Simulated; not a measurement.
# MgO2 (Pa-3): further runs

The runs below take MgO2 through relaxation of cell and atoms, single point, with BLYP+D3(BJ), BLYP, PBE, revPBE+D4, PBEsol+D4.

All numbers are computed with an electronic-structure code; they aren't measurements. Logs are shortened: lines on timing, memory, paths and dates and some standing lists are left out, and cuts for length are marked.

## Step 1: The structure

It takes space group Pa-3 (No. 205, cubic). Conventional cell: a = 4.829 Å, b = 4.829 Å, c = 4.829 Å, α = 90.00°, β = 90.00°, γ = 90.00°. Mg (site symmetry -3) is surrounded by 6 O at 2.07 Å. O (site symmetry 3) has 1 O at 1.50 Å as nearest neighbours.

The cell is a database's computed one.

## Step 2: Relaxation of cell and atoms, BLYP+D3(BJ)

Contents of input.yaml:

```yaml
crystal:
  lattice:
    - [4.82861247, 0.0, 0.0]
    - [0.0, 4.82861247, 0.0]
    - [0.0, 0.0, 4.82861247]
  atoms:
    - { symbol: Mg, position: [0.0, 0.0, 0.0] }
    - { symbol: Mg, position: [0.5, 0.0, 0.5] }
    - { symbol: Mg, position: [0.5, 0.5, 0.0] }
    - { symbol: Mg, position: [0.0, 0.5, 0.5] }
    - { symbol: O, position: [0.58942444, 0.91057556, 0.08942444] }
    - { symbol: O, position: [0.91057556, 0.08942444, 0.58942444] }
    - { symbol: O, position: [0.08942444, 0.58942444, 0.91057556] }
    - { symbol: O, position: [0.41057556, 0.41057556, 0.41057556] }
    - { symbol: O, position: [0.58942444, 0.58942444, 0.58942444] }
    - { symbol: O, position: [0.91057556, 0.41057556, 0.08942444] }
    - { symbol: O, position: [0.08942444, 0.91057556, 0.41057556] }
    - { symbol: O, position: [0.41057556, 0.08942444, 0.91057556] }
hamiltonian:
  xc: blyp
  pseudopotentials: { kind: paw }
  dispersion: d3bj
kpoints:
  mp_grid: { grid: [6, 6, 6] }
scf:
  occupations: { method: fermi_dirac, width: 0.05 }
output:
  forces: true
  stress: true
  write_density: true
  write_potential: true
  elf: true
  volumetric_format: npy
relax:
  f_tol: 0.01
  max_steps: 40
  cell: { stress_tol: 0.05 }
```

Potentials or basis: built-in PAW.

Command:

```
$ dft run input.yaml --threads 4 --pin off --max-ram 11264MiB --backend cpu --events-out ev --progress --plain --runs-dir out
```

Standard output:

```text
Warning: RAYON_NUM_THREADS=4 ignored (pool sized by the plan → 4); use --threads N
Engine: dft, aarch64-unknown-linux-gnu
Pseudopotentials: kind: paw
Pseudopotential: Mg, paw, valence charge 10, recommended cutoff 420 eV (normal), Mg.paw
Pseudopotential: O, paw, valence charge 6, recommended cutoff 420 eV (normal), O.paw
Functional definition: BLYP
  parameter beta = 0.0042
  parameter a = 0.04918
  parameter b = 0.132
  parameter c = 0.2533
  parameter d = 0.349
  exchange = b88_x(beta = beta)
  correlation = lyp_c(a = a, b = b, c = c, d = d)
Crystal: 12 atoms, lattice volume = 112.582 Å³
Basis set: ecut = 420 eV, 2205 PW (Γ), exchange–correlation on 72×72×72 points (8 copies of the dense FFT grid, shifted against one another)
Bands: 56, of which v1, the nominal top of the filled ones, is band 44 counted from 1 (43 counted from 0)
Symmetry: 24 space group operations
Space group: Pa-3 (ITA 205), of the structure as read, at distance tolerance 4.8e-5 Å
k-points: 24 of 216
Non-local potential: Mg, projectors of the file, l = 0: 3, l = 1: 2, l = 2: 1
Non-local potential: O, projectors of the file, l = 0: 2, l = 1: 2, l = 2: 1
PAW form: soft (Blöchl's): semilocal exchange-correlation on the pseudo side does not see the compensation charge
PAW frozen core: Mg, regenerated for the run's functional, and the local potential with it (the file was generated under x = pbe(κ = 0.804, μ = 0.2195149727645171), c = pbe(β = 0.06672455060314922))
PAW frozen core: O, regenerated for the run's functional, and the local potential with it (the file was generated under x = pbe(κ = 0.804, μ = 0.2195149727645171), c = pbe(β = 0.06672455060314922))
PAW one-centre angular grid: Mg, 110 points (default); XC on 64 Gauss nodes
PAW one-centre angular grid: O, 110 points (default); XC on 64 Gauss nodes
Initial density: superposition of atomic densities (neutral atoms: chi_scale 0, normalization atom), corrected by the library's trained network
Initial wavefunctions: pseudopotential atomic-orbital guess
Functional: x = b88, c = lyp
SCF iter   1: F=—  HF=-12268.890752 eV  |F-HF|=—  |Δ(HF+E_count)|=         —  Δρ=1.29e-2  dr2=8.41e-2  ethr=1.77e-3  ⟨swp⟩=6.0  Hψ=5464  notcnv=0  defer=9
preconditioner: auto → Resta (q_TF=auto, 2.619 Å⁻¹)  ε∞=3.7  [insulator: Δε(μ)=4.109 eV  Ē_g=16.019 eV  σ=0.050 eV  W_gap=1.00  n_scr=32 (ndim 8)  ℏωp=26.2 eV  f_vac=0.000  D(μ)=0.00/eV (n_scr^D=0)  ε∞_Penn≈3.7]
SCF iter   2: F=—  HF=-12268.867020 eV  |F-HF|=—  |Δ(HF+E_count)|=   2.37e-2  Δρ=3.84e-3  dr2=6.06e-3  ethr=9.55e-5  ⟨swp⟩=2.0  Hψ=2060  notcnv=0  defer=189
SCF iter   3: F=—  HF=-12268.867658 eV  |F-HF|=—  |Δ(HF+E_count)|=   6.39e-4  Δρ=8.57e-4  dr2=3.29e-4  ethr=6.89e-6  ⟨swp⟩=2.0  Hψ=1922  notcnv=0  defer=189
SCF iter   4: F=—  HF=-12268.868183 eV  |F-HF|=—  |Δ(HF+E_count)|=   5.25e-4  Δρ=8.95e-5  dr2=5.36e-6  ethr=3.74e-7  ⟨swp⟩=2.0  Hψ=1819  notcnv=0  defer=189
SCF iter   5: F=—  HF=-12268.867938 eV  |F-HF|=—  |Δ(HF+E_count)|=   2.45e-4  Δρ=2.49e-5  dr2=4.31e-7  ethr=6.09e-9  ⟨swp⟩=2.0  Hψ=2211  notcnv=0  defer=189
SCF iter   6: F=-12268.867938 eV  HF=-12268.867938 eV  |F-HF|=6.45e-9  |Δ(HF+E_count)|=   5.63e-7  Δρ=5.83e-6  dr2=1.54e-8  ethr=1.14e-10  ⟨swp⟩=8.0  Hψ=8014  notcnv=0
SCF 1 converged in 6 iterations: F = -12268.867938 eV  dr2 = 1.54e-8
relax step   1: F+E_penalty+E_count = -12268.86793844 eV  Δ(F+E_penalty+E_count) = +0.000e0 eV  max|allowed force component| = 1.934e-1 eV/Å  Δτ_max = 0.0000 Å  P = +1.952 GPa  Ω = 112.582 Å³  (6 SCF iters, dr2 threshold 1.00e-7 eV, accepted)
Crystal: 12 atoms, lattice volume = 113.097 Å³
Initial density: handed on by an earlier stage of this run
Initial wavefunctions: those handed on with the density
iter 1 solved again at ethr=1.68e-6 eV; its pass at ethr=3.10e-3 eV (dr2=1.48e-3 eV) is discarded
SCF iter   1: F=—  HF=-12268.875437 eV  |F-HF|=—  |Δ(HF+E_count)|=         —  Δρ=1.86e-3  dr2=1.34e-3  ethr=1.68e-6  ⟨swp⟩=1.5  Hψ=4176  notcnv=0
preconditioner: auto → Resta (q_TF=auto, 2.617 Å⁻¹)  ε∞=3.7  [insulator: Δε(μ)=4.014 eV  Ē_g=15.915 eV  σ=0.050 eV  W_gap=1.00  n_scr=32 (ndim 8)  ℏωp=26.1 eV  f_vac=0.001  D(μ)=0.00/eV (n_scr^D=0)  ε∞_Penn≈3.7]
SCF iter   2: F=—  HF=-12268.875255 eV  |F-HF|=—  |Δ(HF+E_count)|=   1.82e-4  Δρ=8.35e-4  dr2=2.31e-4  ethr=1.52e-6  ⟨swp⟩=2.0  Hψ=1704  notcnv=0
[... 68 lines left out ...]
relax step   6: F+E_penalty+E_count = -12268.88314758 eV  Δ(F+E_penalty+E_count) = -9.095e-12 eV  max|allowed force component| = 2.156e-4 eV/Å  Δτ_max = 0.0000 Å  P = +0.014 GPa  Ω = 113.738 Å³  stress off target by 1.36e-2 GPa  SCF on the basis re-selected at this cell (its energy is not comparable with the rows above)  (8 SCF iters)
basis re-selected at this cell: Δ(F+E_penalty+E_count) = -9.095e-12 eV, ΔP = +0.003 GPa vs the last step (what re-selecting the basis moved, of the pressure what is left beyond the Pulay correction that the steps carried, after the strain that the cell walked since its last selection, with what the two solves' SCF thresholds leave and, on support functions, any second-order correction that the steps lacked; it is no measure of the basis error at this ecutwfc). This SCF's stress stands 1.36e-2 GPa from its target on what of the cell is left free (relax.cell.stress_tol is 5.00e-2 GPa) and its largest allowed force component is 2.16e-4 eV/Å (relax.f_tol is 1.00e-2 eV/Å): within both
SCF converged after 8 iterations
Free energy (F): -12268.883148 eV
Harris-Foulkes:  -12268.883148 eV  (|F-HF|=1.09e-11)
Internal energy: -12268.883148 eV  (E = F + TS)
E sigma→0 (E₀):  -12268.883148 eV
Fermi energy:    9.025817 eV
--- Per-component energies (eV) ---
  E_band       = -1306.426908
  E_kinetic    = 1713.187651
  E_local      = -8043.699479  (includes V_loc(G=0)·N_el)
  E_nonlocal   = 758.611786
  E_hartree    = 2779.659129
  E_xc         = -702.283309
  E_vxc        = -895.764945  (∫ρ·V_xc dr)
  E_paw        = -2469.124074  (= ΣΔE_a)
  E_vpaw       = -398.100349  (= ΣTr[D̂ρ^β])
  E_aug_tail   = 0.020172  (compensation charges beyond the density's cutoff)
  E_ewald      = -6300.297277
  E_disp       = -4.988743  (pairwise vdW)
  E_core_change = 0.030996  (= ΣΔE_core)
  E_smearing   = -0.000000  (= −TS)
  E_closure    = -0.000000  (closes the sum)
  Σ components = -12268.883148   (vs F -12268.883148, Δ=0.00e0)
--- Forces (eV/Å), atoms counted from 1 ---
  atom   1  Mg     0.00000000    -0.00000000    -0.00000000
  atom   2  Mg     0.00000000    -0.00000000    -0.00000000
  atom   3  Mg     0.00000000     0.00000000     0.00000000
  atom   4  Mg     0.00000000     0.00000000    -0.00000000
  atom   5  O     -0.00021562     0.00021562    -0.00021562
  atom   6  O      0.00021562    -0.00021562    -0.00021562
  atom   7  O     -0.00021562    -0.00021562     0.00021562
  atom   8  O      0.00021562     0.00021562     0.00021562
  atom   9  O     -0.00021562    -0.00021562    -0.00021562
  atom  10  O      0.00021562     0.00021562    -0.00021562
  atom  11  O     -0.00021562     0.00021562     0.00021562
  atom  12  O      0.00021562    -0.00021562     0.00021562
  max |Σ_I F_I| component: 5.20e-18 eV/Å
--- Stress (GPa, compression-positive) ---
        0.013648      -0.000000      -0.000000
       -0.000000       0.013648      -0.000000
       -0.000000      -0.000000       0.013648
  P = ⅓ Tr σ = 0.0136 GPa (0.136 kbar)
--- Band table (eV; the first three rows and the last of 24) ---
  k-point 0: bands = ["-65.6693", "-65.6676", "-65.6676", "-65.6676", "-32.6272", "-32.6272", "-32.6272", "-32.6210", "-32.6157", "-32.6157", "-32.6157", "-32.6130", "-32.6130", "-32.6076", "-32.6076", "-32.6076", "-13.6075", "-12.7923", "-12.7923", "-12.7923", "-7.5315", "-7.5315", "-7.5315", "-7.1209", "1.5472", "1.8458", "1.8458", "1.8458", "2.1911", "2.1911", "2.1911", "3.0687", "3.0687", "4.0623", "4.0623", "4.0623", "5.2048", "5.2048", "5.2048", "6.6291", "6.6291", "6.6291", "7.0916", "7.0916", "11.5603", "11.5766", "11.5766", "11.5766", "13.8793", "18.3405", "18.3405", "18.3405", "19.0398", "19.0398", "19.0398", "19.8896"]
  k-point 1: bands = ["-65.6691", "-65.6677", "-65.6676", "-65.6676", "-32.6264", "-32.6264", "-32.6260", "-32.6209", "-32.6164", "-32.6158", "-32.6152", "-32.6137", "-32.6128", "-32.6090", "-32.6082", "-32.6081", "-13.5540", "-12.8476", "-12.7860", "-12.7859", "-7.5316", "-7.5301", "-7.5135", "-7.1589", "1.4020", "1.4932", "1.7011", "1.7823", "2.3425", "2.3481", "2.6309", "2.9292", "3.1502", "3.8680", "3.9180", "4.0652", "5.3537", "5.4286", "5.4646", "6.6052", "6.6200", "6.7027", "7.0041", "7.0845", "11.3669", "11.4778", "11.5384", "11.5404", "14.2680", "17.9706", "18.2579", "18.4249", "18.7904", "19.0637", "19.1668", "19.8660"]
  k-point 2: bands = ["-65.6688", "-65.6680", "-65.6676", "-65.6676", "-32.6244", "-32.6243", "-32.6228", "-32.6209", "-32.6185", "-32.6162", "-32.6152", "-32.6143", "-32.6122", "-32.6121", "-32.6096", "-32.6093", "-13.4069", "-12.9986", "-12.7734", "-12.7732", "-7.5305", "-7.5280", "-7.4581", "-7.2544", "1.1777", "1.1793", "1.5554", "1.6500", "2.5280", "2.6525", "2.7180", "3.1318", "3.2980", "3.5854", "3.6297", "4.0031", "5.7475", "5.8704", "5.9153", "6.5271", "6.5474", "6.7195", "6.8517", "7.0533", "11.0974", "11.2544", "11.4686", "11.4888", "15.1063", "17.0857", "18.0920", "18.2978", "18.7381", "19.3650", "19.5476", "19.7892"]
  k-point 23: bands = ["-65.6680", "-65.6680", "-65.6680", "-65.6680", "-32.6304", "-32.6304", "-32.6304", "-32.6304", "-32.6116", "-32.6116", "-32.6116", "-32.6116", "-32.6090", "-32.6090", "-32.6090", "-32.6090", "-12.9313", "-12.9313", "-12.9313", "-12.9313", "-7.5782", "-7.5782", "-7.5782", "-7.5782", "1.8614", "1.8614", "1.8614", "1.8614", "1.9342", "1.9342", "1.9342", "1.9342", "3.9932", "3.9932", "3.9932", "3.9932", "6.3990", "6.3990", "6.3990", "6.3990", "6.5490", "6.5490", "6.5490", "6.5490", "11.5073", "11.5073", "11.5073", "11.5073", "16.9245", "16.9245", "16.9245", "16.9245", "18.5740", "18.5740", "18.5740", "18.5740"]
--- Relaxed structure (4 steps of the walk, 4 accepted, 2 SCFs on fresh bases) ---
  F+E_penalty+E_count = -12268.88314758 eV   max|allowed force component| = 2.156e-4 eV/Å   (the final SCF, on the basis selected at the relaxed cell)
  cell:  # Å, volume = 113.7376 Å³
    - [4.845084625603515, 5.6172956711294385e-34, -4.81482486096809e-35]
    - [6.098778157226248e-34, 4.845084625603515, 0.0]
    - [-6.419766481290785e-35, 0.0, 4.845084625603515]
  atoms:
    - { symbol: Mg, position: [2.572819825622341e-21, -2.572819825622303e-20, -7.484566765446694e-21] }
    - { symbol: Mg, position: [0.5, -2.5728198256223014e-20, 0.5] }
    - { symbol: Mg, position: [0.5, 0.5, -7.484566765446697e-21] }
    - { symbol: Mg, position: [2.572819825622285e-21, 0.5, 0.5] }
    - { symbol: O, position: [0.5901678035518946, 0.9098321964481053, 0.09016780355189455] }
    - { symbol: O, position: [0.9098321964481053, 0.09016780355189455, 0.5901678035518946] }
    - { symbol: O, position: [0.09016780355189455, 0.5901678035518946, 0.9098321964481053] }
    - { symbol: O, position: [0.4098321964481055, 0.4098321964481055, 0.4098321964481055] }
    - { symbol: O, position: [0.5901678035518946, 0.5901678035518946, 0.5901678035518946] }
    - { symbol: O, position: [0.9098321964481053, 0.4098321964481055, 0.09016780355189455] }
    - { symbol: O, position: [0.09016780355189455, 0.9098321964481053, 0.4098321964481055] }
    - { symbol: O, position: [0.4098321964481055, 0.09016780355189455, 0.9098321964481053] }
```

Wall time 16 s (4 threads of Arm Neoverse V1, shared host); peak memory 0.51 GiB.

Results:

- Free energy: -12268.8831 eV
- Relaxed volume: 9.48 Å³/atom
- Relaxed cell: a = 4.845 Å, b = 4.845 Å, c = 4.845 Å, α = 90.00°, β = 90.00°, γ = 90.00°
- Space group after relaxing (to 0.05 Å): Pa-3 (No. 205)
- Energy gained by relaxing: 1.3 meV/atom
- Ionic steps: 6
- Pressure after relaxing: 0.0 GPa
- Band gap on the k mesh: 3.93 eV, indirect (least direct gap 4.04 eV)

The path:
```
step  energy change (eV)  largest force (eV/Å)  volume (Å³)
   1              0.0000                0.3350       112.58
   2             -0.0071                0.1870       113.10
   3             -0.0081                0.0099       113.66
   4             -0.0156                0.0099       113.66
   5             -0.0152                0.0004       113.74
   6             -0.0152                0.0004       113.74
```

Final structure:
```cif
data_structure
_symmetry_space_group_name_H-M 'P 1'
_symmetry_Int_Tables_number 1
_cell_length_a 4.8451
_cell_length_b 4.8451
_cell_length_c 4.8451
_cell_angle_alpha 90.000
_cell_angle_beta 90.000
_cell_angle_gamma 90.000
_cell_volume 113.74
loop_
_atom_site_label
_atom_site_type_symbol
_atom_site_fract_x
_atom_site_fract_y
_atom_site_fract_z
_atom_site_occupancy
Mg1 Mg 0.00000 0.00000 0.00000 1
Mg2 Mg 0.50000 0.00000 0.50000 1
Mg3 Mg 0.50000 0.50000 0.00000 1
Mg4 Mg 0.00000 0.50000 0.50000 1
O1 O 0.59017 0.90983 0.09017 1
O2 O 0.90983 0.09017 0.59017 1
O3 O 0.09017 0.59017 0.90983 1
O4 O 0.40983 0.40983 0.40983 1
O5 O 0.59017 0.59017 0.59017 1
O6 O 0.90983 0.40983 0.09017 1
O7 O 0.09017 0.90983 0.40983 1
O8 O 0.40983 0.09017 0.90983 1
```

Caveat: the plane-wave basis is chosen anew once the cell has moved, so the energies of steps on either side of that aren't comparable; the pressure holds a Pulay correction of +1.0 GPa for the finite cutoff; the PAW data sets come from PBE, with cores solved anew for the run's functional, which leaves a small shift of forces and pressure.

(Part 1 of 2 ends here.)
